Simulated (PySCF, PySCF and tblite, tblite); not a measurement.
**C3H6FO2S−: a path driven as pyramidal inversion, and NMR exchange**

Aim: the barrier and rate of pyramidal inversion in C3H6FO2S− (`C[C-](F)S(C)(=O)=O`), and what it does to NMR lines.

Computed with tblite 0.8.0 (tight binding) and PySCF 2.14.0 (DFT, with response routines of our own); each step states its level. Atoms count from 0 throughout.

## (1) The molecule as given

13 atoms, charge -1, multiplicity 1; geometry from: force field or distance geometry start.

Bonds of the start (Å): C0–C1 1.50, C0–H7 1.08, C0–H8 1.09, C0–H9 1.10, C1–F2 1.34, C1–S3 1.73, C4–H10 1.10, C4–H11 1.10, C4–H12 1.10, S3–C4 1.76, S3–O5 1.46, S3–O6 1.45.

## (2) GFN2-xTB relaxation, start minimum

Job settings and geometry (Å):

```
{"job": {"xc": "GFN2-xTB", "basis": "xTB", "kind": "relax"}, "charge": -1, "multiplicity": 1}
C      1.995400    -0.528300     0.235600
C      0.779300     0.274000    -0.118400
F      0.892800     1.602700    -0.281700
S     -0.732200    -0.541600    -0.286400
C     -1.840600     0.773900    -0.675000
O     -1.136200    -1.069300     1.014100
O     -0.664000    -1.423200    -1.435600
H      2.192200    -1.275400    -0.525400
H      2.867000     0.123500     0.309100
H      1.852400    -1.028700     1.203900
H     -1.516400     1.241800    -1.615100
H     -2.842600     0.350700    -0.809500
H     -1.851600     1.500400     0.145300
```

The run is started by

```console
OMP_NUM_THREADS=1 python ens_run.py task.json out
```

This one command runs the whole study; its stages follow in the order run.

The program printed:

```text
step      E/eV     max force
  0    -699.26824    4.159
  1    -699.55776    1.634
  2    -699.61046    0.732
  3    -699.65944    0.441
  4    -699.67502    0.479
  5    -699.68482    0.495
  6    -699.70017    0.684
  7    -699.73754    1.815
  8    -699.79076    1.669
  9    -700.11110    1.506
 10    -700.23082    1.039
 11    -700.31668    0.992
 12    -700.40668    0.834
 13    -700.47375    0.675
 14    -700.52533    0.548
 15    -700.57867    0.549
 16    -700.60371    0.465
 17    -700.62314    0.476
 18    -700.63943    0.331
 19    -700.65141    0.247
 20    -700.65748    0.235
 21    -700.66174    0.244
 22    -700.66693    0.223
 23    -700.67269    0.200
 24    -700.67717    0.173
 25    -700.68005    0.126
 26    -700.68241    0.146
 27    -700.68469    0.130
 28    -700.68661    0.111
 29    -700.68815    0.092
 30    -700.68952    0.094
 31    -700.69074    0.072
 32    -700.69168    0.079
 33    -700.69241    0.067
 34    -700.69318    0.071
 35    -700.69409    0.066
 36    -700.69497    0.076
 37    -700.69569    0.083
 38    -700.69637    0.083
 39    -700.69722    0.076
 40    -700.69825    0.070
 41    -700.69924    0.067
 42    -700.70004    0.062
 43    -700.70086    0.084
 44    -700.70199    0.099
 45    -700.70336    0.100
 46    -700.70453    0.092
 47    -700.70539    0.081
 48    -700.70618    0.082
 49    -700.70705    0.081
 50    -700.70795    0.082
 51    -700.70863    0.059
 52    -700.70900    0.043
 53    -700.70921    0.033
 54    -700.70936    0.035
 55    -700.70948    0.031
 56    -700.70964    0.043
 57    -700.70988    0.052
 58    -700.71027    0.058
 59    -700.71060    0.045
 60    -700.71093    0.055
 61    -700.71123    0.065
 62    -700.71160    0.062
 63    -700.71207    0.058
 64    -700.71258    0.053
 65    -700.71299    0.053
 66    -700.71323    0.042
 67    -700.71339    0.033
 68    -700.71352    0.028
 69    -700.71360    0.023
 70    -700.71363    0.015
 71    -700.71366    0.014
 72    -700.71370    0.014
 73    -700.71375    0.015
 74    -700.71380    0.013
 75    -700.71383    0.011
 76    -700.71385    0.011
 77    -700.71387    0.012
 78    -700.71390    0.013
 79    -700.71394    0.020
 80    -700.71401    0.024
 81    -700.71409    0.023
 82    -700.71418    0.026
 83    -700.71430    0.029
 84    -700.71444    0.028
 85    -700.71455    0.029
 86    -700.71462    0.031
 87    -700.71468    0.032
 88    -700.71474    0.029
 89    -700.71482    0.024
 90    -700.71490    0.030
 91    -700.71496    0.025
 92    -700.71501    0.016
 93    -700.71504    0.015
 94    -700.71507    0.014
 95    -700.71510    0.018
 96    -700.71512    0.016
 97    -700.71514    0.010
 98    -700.71516    0.008
 99    -700.71516    0.006
100    -700.71517    0.005
101    -700.71517    0.004
102    -700.71517    0.003
```

Hardware: 1 thread of Arm Neoverse V1, shared host.

Gain 1.447 eV; displacement 0.32 Å root mean square.

## (3) Relaxed scan, inversion

Job settings and geometry (Å):

```
{"job": {"xc": "GFN2-xTB", "basis": "xTB", "coordinate": [["t", [3, 0, 2, 1], 0.3333333333333333], ["t", [0, 2, 3, 1], 0.3333333333333333], ["t", [2, 3, 0, 1], 0.3333333333333333]], "kind": "drive"}, "charge": -1, "multiplicity": 1}
C      1.999527    -0.499539     0.139208
C      0.931287     0.428797    -0.418763
F      0.715181     1.467611     0.577182
S     -0.610272    -0.490680    -0.274423
C     -1.864700     0.777477    -0.771103
O     -1.059821    -0.969631     1.038754
O     -0.671970    -1.504825    -1.328619
H      1.976629    -1.404556    -0.465413
H      2.986164    -0.037326     0.053368
H      1.832409    -0.772912     1.187663
H     -1.565840     1.143774    -1.743703
H     -2.834767     0.299056    -0.804827
H     -1.838214     1.563239    -0.028465
```

The program printed:

```text
point  coordinate     E/eV
  0    -33.900     -700.63400
  1    -24.100     -700.43246
  2    -12.400     -700.20053
  3      0.800     -700.14684
  4     13.000     -700.30411
  5     23.900     -700.52957
  6     33.700     -700.71662
  7     41.900     -700.77604
```

The highest point is number 3, 11.2 kcal/mol above the first.

## (4) Nudged elastic band, leg 1

Changed since step 3:

```diff
@@ -1,2 +1,2 @@
-{"job": {"xc": "GFN2-xTB", "basis": "xTB", "coordinate": [["t", [3, 0, 2, 1], 0.3333333333333333], ["t", [0, 2, 3, 1], 0.3333333333333333], ["t", [2, 3, 0, 1], 0.3333333333333333]], "kind": "drive"}, "charge": -1, "multiplicity": 1}
+{"job": {"xc": "GFN2-xTB", "basis": "xTB", "kind": "neb"}, "charge": -1, "multiplicity": 1}
 C      1.999527    -0.499539     0.139208
```

The program printed:

```text
image   E - E0 / eV
  0       0.0000
  1       0.0217
  2       0.0848
  3       0.4408
  4       0.0457
  5      -0.0360
  6      -0.0648
```

The run did not converge, so its numbers are no properties of the molecule.

## (5) Saddle search, leg 1

Job settings and geometry (Å):

```
{"job": {"xc": "GFN2-xTB", "basis": "xTB", "kind": "saddle"}, "charge": -1, "multiplicity": 1}
C      1.958026    -0.354347     0.145554
C      0.686190     0.025482     0.795745
F      0.732076     0.927799     1.882533
S     -0.804110    -0.514790     0.312144
C     -1.638550     0.744942    -0.809961
O     -1.783362    -0.645073     1.389002
O     -0.632181    -1.665843    -0.578685
H      1.696346    -1.145897    -0.550987
H      2.446948     0.459985    -0.419063
H      2.698406    -0.741778     0.857545
H     -1.029952     0.855551    -1.698855
H     -2.625141     0.375393    -1.059356
H     -1.704697     1.678576    -0.265617
```

The program printed:

```text
step      E/eV     max force
  0    -700.14684   0.4371
  1    -700.13597   0.0887
  2    -700.13631   0.0197
  3    -700.13637   0.0092
  4    -700.13638   0.0050
  5    -700.13638   0.0024
lowest wavenumbers (cm-1): -435.0 71.1 134.8 180.1 189.6 205.0
```

Hardware: 1 thread of Arm Neoverse V1, shared host.

Point group C1; 1 imaginary mode, 435i cm⁻¹, carried by C1. Steps downhill from it reached both ends.

## (6) DFT refinement, start: PBE0-D3(BJ)/def2-SVP

Job settings and geometry (Å):

```
{"job": {"xc": "PBE0", "basis": "def2-SVP", "kind": "refine"}, "charge": -1, "multiplicity": 1}
C      1.999527    -0.499539     0.139208
C      0.931287     0.428797    -0.418763
F      0.715181     1.467611     0.577182
S     -0.610272    -0.490680    -0.274423
C     -1.864700     0.777477    -0.771103
O     -1.059821    -0.969631     1.038754
O     -0.671970    -1.504825    -1.328619
H      1.976629    -1.404556    -0.465413
H      2.986164    -0.037326     0.053368
H      1.832409    -0.772912     1.187663
H     -1.565840     1.143774    -1.743703
H     -2.834767     0.299056    -0.804827
H     -1.838214     1.563239    -0.028465
```

The program printed:

```text
step      E/eV     max force
  0    -20827.49568   1.5264
  1    -20827.61373   0.4712
  2    -20827.61955   0.2859
  3    -20827.62251   0.3229
  4    -20827.62483   0.2886
  5    -20827.62369   0.2729
  6    -20827.62781   0.0723
  7    -20827.62797   0.0378
  8    -20827.62817   0.0095
```

Run time: 92 s. Hardware: 1 thread of Arm Neoverse V1, shared host; peak memory 0.61 GiB.

Gain 0.132 eV; displacement 0.11 Å root mean square.

DFT refinement, saddle of leg 1: PBE0-D3(BJ)/def2-SVP:

Job settings and geometry (Å):

```
{"job": {"xc": "PBE0", "basis": "def2-SVP", "kind": "refine"}, "charge": -1, "multiplicity": 1}
C      1.965012    -0.360371     0.145669
C      0.686160     0.075527     0.744944
F      0.727987     0.971766     1.837812
S     -0.802893    -0.515302     0.313438
C     -1.645988     0.737033    -0.798098
O     -1.771582    -0.644220     1.401838
O     -0.637754    -1.669329    -0.575617
H      1.692940    -1.117272    -0.584993
H      2.512902     0.446642    -0.369519
H      2.661061    -0.808100     0.870970
H     -1.023413     0.876796    -1.673010
H     -2.618056     0.347393    -1.073312
H     -1.746375     1.659438    -0.240123
```

The program printed:

```text
step      E/eV     max force
  0    -20827.34551   1.3779
  1    -20827.43274   0.3634
  2    -20827.43819   0.1975
  3    -20827.43740   0.1467
  4    -20827.43982   0.0939
  5    -20827.43987   0.0532
  6    -20827.44013   0.0357
  7    -20827.44012   0.0234
  8    -20827.44015   0.0175
  9    -20827.44002   0.0435
 10    -20827.44015   0.0136
```

It took 1.8 min on 1 thread of Arm Neoverse V1, shared host; peak memory 0.61 GiB.

Relaxing gained 0.095 eV and moved the atoms by 0.11 Å on average (rms).

DFT refinement, end: PBE0-D3(BJ)/def2-SVP:

Job settings and geometry (Å):

```
{"job": {"xc": "PBE0", "basis": "def2-SVP", "kind": "refine"}, "charge": -1, "multiplicity": 1}
C      1.752265    -0.281058    -0.136119
C      0.724191    -0.391038     0.975912
F      0.576264     0.927545     1.548386
S     -0.837255    -0.637109     0.170197
C     -1.323920     0.745004    -1.013247
O     -1.932566    -0.664875     1.131551
O     -0.754788    -1.829857    -0.674244
H      1.602126    -1.139170    -0.786995
H      1.672126     0.638460    -0.731603
H      2.761469    -0.323777     0.279821
H     -0.671709     0.695262    -1.874955
H     -2.354302     0.569489    -1.286581
H     -1.212648     1.677282    -0.475646
```

The program printed:

```text
step      E/eV     max force
  0    -20827.50988   1.3864
  1    -20827.68369   0.5003
  2    -20827.69938   0.3031
  3    -20827.70060   0.2274
  4    -20827.70322   0.1701
  5    -20827.70271   0.2399
  6    -20827.70514   0.0604
  7    -20827.70516   0.0428
  8    -20827.70528   0.0058
```

Wall time 92 s (1 thread of Arm Neoverse V1, shared host); peak memory 0.62 GiB.

Gain 0.195 eV; displacement 0.09 Å root mean square.

## (7) Shieldings, start: PBE/pcSseg-1 in tetrahydrofuran

Job settings and geometry (Å):

```
{"job": {"kind": "nmr", "xc": "PBE", "basis": "pcSseg-1", "solvent": "tetrahydrofuran", "pop": false}, "charge": -1, "multiplicity": 1}
C      1.976275    -0.485964     0.109182
C      0.856768     0.439346    -0.293312
F      0.706321     1.408208     0.751132
S     -0.640132    -0.472697    -0.259177
C     -1.829098     0.762342    -0.808194
O     -1.167037    -0.897448     1.065249
O     -0.582319    -1.518903    -1.306665
H      1.953715    -1.370272    -0.546820
H      2.958919     0.003779    -0.019865
H      1.914614    -0.834787     1.165607
H     -1.585770     1.056783    -1.835690
H     -2.820564     0.293589    -0.736443
H     -1.746080     1.616511    -0.124144
```

The program printed:

```text
coarse grid: 11864 points
cycle   1  E = -765.3792915141  dE =  1.128e+00  |g| = 1.357e+00  |ddm| = 3.453e+00
cycle   2  E = -764.1023751883  dE =  1.277e+00  |g| = 2.897e+00  |ddm| = 3.949e+00
cycle   3  E = -765.6614090438  dE = -1.559e+00  |g| = 4.550e-01  |ddm| = 3.241e+00
cycle   4  E = -765.7086534993  dE = -4.724e-02  |g| = 1.455e-01  |ddm| = 6.418e-01
cycle   5  E = -765.7121445989  dE = -3.491e-03  |g| = 7.781e-02  |ddm| = 1.945e-01
cycle   6  E = -765.7133325887  dE = -1.188e-03  |g| = 2.546e-02  |ddm| = 9.232e-02
cycle   7  E = -765.7134379033  dE = -1.053e-04  |g| = 8.844e-03  |ddm| = 2.537e-02
cycle   8  E = -765.7134544278  dE = -1.652e-05  |g| = 1.704e-03  |ddm| = 1.047e-02
cycle   9  E = -765.7134549589  dE = -5.312e-07  |g| = 6.327e-04  |ddm| = 2.055e-03
final grid: 111624 points
cycle  10  E = -765.8093011846  dE =  1.196e-05  |g| = 2.101e-02  |ddm| = 3.410e-02
cycle  11  E = -765.8089397499  dE =  3.614e-04  |g| = 4.677e-02  |ddm| = 5.931e-02
cycle  12  E = -765.8093882908  dE = -4.485e-04  |g| = 4.991e-03  |ddm| = 4.345e-02
cycle  13  E = -765.8093930709  dE = -4.780e-06  |g| = 6.941e-04  |ddm| = 4.135e-03
cycle  14  E = -765.8093931149  dE = -4.402e-08  |g| = 5.118e-04  |ddm| = 8.964e-04
cycle  15  E = -765.8093931627  dE = -4.780e-08  |g| = 8.334e-05  |ddm| = 4.495e-04
cycle  16  E = -765.8093931638  dE = -1.004e-09  |g| = 4.153e-05  |ddm| = 9.678e-05
cycle  17  E = -765.8093931641  dE = -3.288e-10  |g| = 4.546e-06  |ddm| = 3.337e-05
converged SCF energy = -765.8093931641

GIAO shielding tensors (ppm)
atom      isotropic    diamagn.    paramagn.     s11        s22        s33       span
  0 C      160.918     248.535     -87.617    144.776    157.636    180.341     35.565
  1 C       48.777     256.730    -207.954    -22.208     53.672    114.866    137.073
  2 F      384.071     478.425     -94.354    321.563    373.728    456.921    135.359
  3 S      137.770    1052.486    -914.716     18.385    190.403    204.523    186.138
  4 C      131.832     255.165    -123.334     91.011    125.003    179.481     88.470
  5 O      138.431     405.272    -266.841     75.973    135.175    204.145    128.172
  6 O      156.862     402.399    -245.537     97.708    132.298    240.579    142.871
  7 H       29.025      30.162      -1.137     24.468     29.253     33.354      8.886
  8 H       29.407      29.072       0.335     25.326     27.573     35.323      9.997
  9 H       29.067      29.768      -0.702     24.088     28.406     34.706     10.619
 10 H       28.944      29.969      -1.024     25.879     26.918     34.037      8.158
 11 H       29.013      28.776       0.237     26.254     27.671     33.115      6.861
 12 H       27.931      31.085      -3.154     24.680     27.741     31.372      6.692
```

Wall time 13 s (1 thread of Arm Neoverse V1, shared host); peak memory 0.65 GiB.

In short: HOMO -2.84 eV, LUMO 1.54 eV.

(Part 1 of 2 ends here.)
